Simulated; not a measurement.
# BF₂H₅Si: a reaction over two bond lengths

Aim: map the energy of BF2H5Si over two coordinates, and find its wells, ridges and stiffness.

Program: an electronic-structure code. Level of theory: RKS r2SCAN-D4/def2-SVP. These are calculated values, not measurements.

## (1) Reference run: BF2H5Si, relaxed

input.yaml reads:

```yaml
crystal:
  periodic: [false, false, false]
  atoms:
    - { symbol: B, position_ang: [0.194797, -0.874893, -0.711365] }
    - { symbol: H, position_ang: [1.664705, -0.659569, -0.397026] }
    - { symbol: F, position_ang: [0.068214, -0.604436, -2.029226] }
    - { symbol: F, position_ang: [-0.097393, -2.102886, -0.22899] }
    - { symbol: H, position_ang: [0.975065, -0.091223, 0.014584] }
    - { symbol: Si, position_ang: [-0.564722, 0.805577, 0.618422] }
    - { symbol: H, position_ang: [-0.023711, 2.134552, 0.161604] }
    - { symbol: H, position_ang: [-0.150188, 0.584209, 2.049379] }
    - { symbol: H, position_ang: [-2.066968, 0.808769, 0.522619] }
basis:
  gaussian: { orbitals: def2-SVP }
hamiltonian:
  xc: r2scan
  dispersion: d4
output:
  forces: true
relax:
  f_tol: 0.02
  max_steps: 120
  constraints:
    - { distance: [0, 5] }
    - { distance: [1, 4] }
    - { distance: [0, 1] }
    - { distance: [4, 5] }
  escape_saddle: false
```

Started as:

```console
> dft run input.yaml --threads 1 --pin off --max-ram 2560MiB --backend cpu --events-out ev --progress --plain --runs-dir out
```

Output (excerpt; [...] marks lines left out):

```text
Warning: RAYON_NUM_THREADS=1 ignored (pool sized by the plan → 1); use --threads N
[...]
Functional definition: r2SCAN
[...]
936 factors; their error is unknown
[...]
mean field -14058.76144673 eV, -516.6499537965 hartree, gradient 6.8e-5 eV, S^2 0.000000; 0 other end points of the search recorded, 0 dependent functions left out
[...]
reference -14058.76145602 eV, -516.6499541380 hartree; 21, 21 occupied and 64, 64 virtual orbitals, 936 factors
relax step   1: F+E_penalty+E_count = -14058.79660207 eV  Δ(F+E_penalty+E_count) = +0.000e0 eV  max|allowed force component| = 3.584e-1 eV/Å  Δτ_max = 0.0000 Å  (25 SCF iters, accepted)
[...]
relax step   3: F+E_penalty+E_count = -14058.80340488 eV  Δ(F+E_penalty+E_count) = -5.759e-4 eV  max|allowed force component| = 2.991e-2 eV/Å  Δτ_max = 0.0104 Å  (30 SCF iters, accepted)
[...]
relax step   4: F+E_penalty+E_count = -14058.80379316 eV  Δ(F+E_penalty+E_count) = -3.883e-4 eV  max|allowed force component| = 4.705e-3 eV/Å  Δτ_max = 0.0045 Å  (30 SCF iters, accepted)
  distance B 0 - Si 5 held at 2.273584 Å   reaction = +1.0744e0 eV/Å
  distance H 1 - H 4 held at 0.983892 Å   reaction = -9.6166e-2 eV/Å
  distance B 0 - H 1 held at 1.518487 Å   reaction = +3.1740e-1 eV/Å
  distance H 4 - Si 5 held at 1.881439 Å   reaction = -1.0974e0 eV/Å
936 factors; their error is unknown
mean field -14058.76861624 eV, -516.6502172711 hartree, gradient 1.1e-5 eV, S^2 0.000000; 1 other end points of the search recorded, 0 dependent functions left out
[...]
reference -14058.76862552 eV, -516.6502176122 hartree; 21, 21 occupied and 64, 64 virtual orbitals, 936 factors
Total energy: -14058.80380243 eV, -516.6515103400 hartree
Atom 0 at     0.193815    -0.872423    -0.709397 Å, force    -0.049839     0.841117     0.696165 eV/Å
Atom 1 at     1.663960    -0.657802    -0.395683 Å, force    -0.236253    -0.099227    -0.104552 eV/Å
Atom 2 at     0.069642    -0.604695    -2.019353 Å, force    -0.000865    -0.001802    -0.001118 eV/Å
Atom 3 at    -0.094504    -2.093388    -0.230451 Å, force    -0.000830    -0.001390    -0.001654 eV/Å
Atom 4 at     0.967872    -0.093914     0.011177 Å, force     0.822864    -0.475471    -0.319813 eV/Å
Atom 5 at    -0.567132     0.807660     0.620062 Å, force    -0.533406    -0.265615    -0.270842 eV/Å
Atom 6 at    -0.024632     2.123168     0.162003 Å, force    -0.000661     0.002364     0.000974 eV/Å
Atom 7 at    -0.150684     0.581978     2.038183 Å, force    -0.000834     0.001454     0.002086 eV/Å
Atom 8 at    -2.058537     0.809518     0.523460 Å, force    -0.000176    -0.001429    -0.001246 eV/Å
Dipole moment:     0.169060     0.232784     0.209276 e Å
```

Wall time 22 s (1 thread of Arm Neoverse V1, shared host); peak memory 0.14 GiB.

The steps of the relaxation:

```
step  energy from step 1 (eV)  largest force component (eV/Å)
   1                   0.0000                          0.3584
   2                  -0.0062                          0.1477
   3                  -0.0068                          0.0299
   4                  -0.0072                          0.0047
```

Distances of close pairs at the start and the end, largest changes first:

```
  bond  before (Å)  after (Å)  change (Å)
Si6–H8       1.506      1.495      -0.011
Si6–H7       1.506      1.495      -0.011
Si6–H9       1.505      1.495      -0.011
 B1–H5       1.323      1.313      -0.010
 B1–F3       1.351      1.343      -0.008
 B1–F4       1.351      1.343      -0.008
```

## (2) Setting up the map

- distance B1–Si6 (bond that forms): 9 values from 1.755 to 2.955 Å
- distance B1–H2 (bond that breaks): 9 values from 1.035 to 2.835 Å

Relaxed at each point: all other coordinates. Energies count from a guessed transition structure relaxed with its forming and breaking bonds held. Points are written as (first, second).

Of the runs on the grid, 3 are shown in the steps below; the others differ only in the two coordinates.

## (3) Grid point (2.422 Å, 1.792 Å)

input.yaml reads:

```yaml
crystal:
  periodic: [false, false, false]
  atoms:
    - { symbol: B, position_ang: [-0.07677, -0.892359, -0.744583] }
    - { symbol: H, position_ang: [1.534455, -0.360339, -0.168239] }
    - { symbol: F, position_ang: [0.040344, -0.6414, -2.039606] }
    - { symbol: F, position_ang: [-0.11049, -2.120647, -0.250623] }
    - { symbol: H, position_ang: [2.261405, -0.582938, -0.292026] }
    - { symbol: Si, position_ang: [-0.81445, 0.915508, 0.688431] }
    - { symbol: H, position_ang: [-0.189571, 2.160628, 0.151163] }
    - { symbol: H, position_ang: [-0.339249, 0.582803, 2.064295] }
    - { symbol: H, position_ang: [-2.305875, 0.938846, 0.59119] }
basis:
  gaussian: { orbitals: def2-SVP }
hamiltonian:
  xc: r2scan
  dispersion: d4
output:
  forces: true
relax:
  f_tol: 0.02
  max_steps: 50
  escape_saddle: false
  constraints: [{ distance: [0, 5] }, { distance: [0, 1] }]
scf:
  lower_state_search: "off"
```

Started as:

```console
> dft run input.yaml --threads 1 --pin off --max-ram 2560MiB --backend cpu --events-out ev --progress --plain --runs-dir out
```

Output (excerpt; [...] marks lines left out):

```text
Warning: RAYON_NUM_THREADS=1 ignored (pool sized by the plan → 1); use --threads N
[...]
[... 1 set-up line as earlier in the session ...]
[...]
936 factors; their error is unknown
[...]
mean field -14059.33264352 eV, -516.6709448915 hartree, gradient 9.4e-6 eV, S^2 0.000000; 0 other end points of the search recorded, 0 dependent functions left out
[...]
reference -14059.33265334 eV, -516.6709452523 hartree; 21, 21 occupied and 64, 64 virtual orbitals, 936 factors
relax step   1: F+E_penalty+E_count = -14059.36939585 eV  Δ(F+E_penalty+E_count) = +0.000e0 eV  max|allowed force component| = 5.176e-1 eV/Å  Δτ_max = 0.0000 Å  (14 SCF iters, accepted)
[...]
relax step   5: F+E_penalty+E_count = -14059.41555084 eV  Δ(F+E_penalty+E_count) = -3.743e-3 eV  max|allowed force component| = 1.018e-1 eV/Å  Δτ_max = 0.0528 Å  (19 SCF iters, accepted)
[...]
Atom 0 at    -0.072444    -0.897955    -0.748570 Å, force    -1.277370     1.620525     1.232640 eV/Å
Atom 1 at     1.538687    -0.365249    -0.172597 Å, force     0.534399     0.170639     0.185999 eV/Å
Atom 2 at     0.075606    -0.698768    -2.046300 Å, force    -0.001453     0.002901     0.003094 eV/Å
Atom 3 at    -0.070865    -2.141278    -0.301515 Å, force    -0.001295     0.003638     0.002159 eV/Å
Atom 4 at     2.256676    -0.609358    -0.314864 Å, force    -0.002295     0.000038    -0.000207 eV/Å
Atom 5 at    -0.823435     0.907185     0.680965 Å, force     0.753395    -1.801160    -1.426075 eV/Å
Atom 6 at    -0.221412     2.182340     0.192151 Å, force    -0.001887     0.003092     0.002794 eV/Å
Atom 7 at    -0.369853     0.629048     2.075359 Å, force    -0.001971     0.003453     0.002348 eV/Å
Atom 8 at    -2.313161     0.994136     0.635373 Å, force    -0.001522    -0.003126    -0.002751 eV/Å
Dipole moment:     0.117346     0.101291     0.093597 e Å
Checks for a lower state left out: stability, starts, cluster_reference, orbital_swaps, neighbouring_geometries, increment
```

Run time: 17 s. Hardware: 1 thread of Arm Neoverse V1, shared host; peak memory 0.12 GiB.

Step by step: (the energy doesn't fall at every step)

```
step  energy from step 1 (eV)  largest force component (eV/Å)
   1                   0.0000                          0.5176
   2                   0.1111                          0.9793
   3                  -0.0273                          0.3313
   4                  -0.0424                          0.1472
   5                  -0.0462                          0.1018
   6                  -0.0468                          0.0050
```

Close pairs (by a distance rule), those that changed most:

```
  bond  before (Å)  after (Å)  change (Å)
 B1–F4       1.324      1.321      -0.003
 B1–F3       1.324      1.321      -0.003
Si6–H9       1.495      1.493      -0.002
 H2–H5       0.770      0.772      +0.001
Si6–H8       1.493      1.492      -0.001
Si6–H7       1.493      1.492      -0.001
```

Energy on the map's scale: −14.1 kcal/mol.

## (4) Grid point (1.967 Å, 2.835 Å)

input.yaml reads:

```yaml
crystal:
  periodic: [false, false, false]
  atoms:
    - { symbol: B, position_ang: [-0.419568, -0.782668, -0.603315] }
    - { symbol: H, position_ang: [2.35604, -0.205583, -0.617313] }
    - { symbol: F, position_ang: [-0.2047, -0.678144, -1.904642] }
    - { symbol: F, position_ang: [-0.335915, -2.035541, -0.187986] }
    - { symbol: H, position_ang: [2.429966, -0.580606, 0.038069] }
    - { symbol: Si, position_ang: [-0.851635, 0.739667, 0.564975] }
    - { symbol: H, position_ang: [-0.28552, 2.029982, 0.071378] }
    - { symbol: H, position_ang: [-0.36123, 0.558113, 1.963538] }
    - { symbol: H, position_ang: [-2.327643, 0.954883, 0.675298] }
basis:
  gaussian: { orbitals: def2-SVP }
hamiltonian:
  xc: r2scan
  dispersion: d4
output:
  forces: true
relax:
  f_tol: 0.02
  max_steps: 50
  escape_saddle: false
  constraints: [{ distance: [0, 5] }, { distance: [0, 1] }]
scf:
  lower_state_search: "off"
```

Started as:

```console
> dft run input.yaml --threads 1 --pin off --max-ram 2560MiB --backend cpu --events-out ev --progress --plain --runs-dir out
```

Output (excerpt; [...] marks lines left out):

```text
Warning: RAYON_NUM_THREADS=1 ignored (pool sized by the plan → 1); use --threads N
[...]
[... 1 set-up line as earlier in the session ...]
[...]
936 factors; their error is unknown
[...]
mean field -14060.17432444 eV, -516.7018760947 hartree, gradient 1.7e-6 eV, S^2 0.000000; 0 other end points of the search recorded, 0 dependent functions left out
[...]
reference -14060.17433441 eV, -516.7018764610 hartree; 21, 21 occupied and 64, 64 virtual orbitals, 936 factors
relax step   1: F+E_penalty+E_count = -14060.20770256 eV  Δ(F+E_penalty+E_count) = +0.000e0 eV  max|allowed force component| = 5.684e-1 eV/Å  Δτ_max = 0.0000 Å  (15 SCF iters, accepted)
[...]
relax step   5: F+E_penalty+E_count = -14060.24654749 eV  Δ(F+E_penalty+E_count) = -2.234e-4 eV  max|allowed force component| = 7.717e-2 eV/Å  Δτ_max = 0.0024 Å  (13 SCF iters, accepted)
[...]
Atom 0 at    -0.424078    -0.777743    -0.601284 Å, force     0.214092    -0.773904    -0.596162 eV/Å
Atom 1 at     2.348785    -0.187447    -0.603423 Å, force     0.003502     0.000266     0.001301 eV/Å
Atom 2 at    -0.227621    -0.632507    -1.904993 Å, force    -0.002095     0.001228    -0.000295 eV/Å
Atom 3 at    -0.359709    -2.019635    -0.140876 Å, force    -0.001528     0.000008     0.002485 eV/Å
Atom 4 at     2.406914    -0.566755     0.051128 Å, force    -0.001583    -0.000730    -0.000990 eV/Å
Atom 5 at    -0.837375     0.747532     0.569958 Å, force    -0.213957     0.771445     0.591672 eV/Å
Atom 6 at    -0.255060     2.013189     0.031690 Å, force     0.000448     0.001528    -0.000434 eV/Å
Atom 7 at    -0.327728     0.511973     1.954252 Å, force     0.001569    -0.000269     0.001220 eV/Å
Atom 8 at    -2.324333     0.911495     0.643549 Å, force    -0.000448     0.000427     0.001203 eV/Å
Dipole moment:     0.012542     0.109331     0.084313 e Å
Checks for a lower state left out: stability, starts, cluster_reference, orbital_swaps, neighbouring_geometries, increment
```

Wall time 16 s (1 thread of Arm Neoverse V1, shared host); peak memory 0.12 GiB.

On the map this point reads −33.3 kcal/mol.

[end of part 1 of 2]
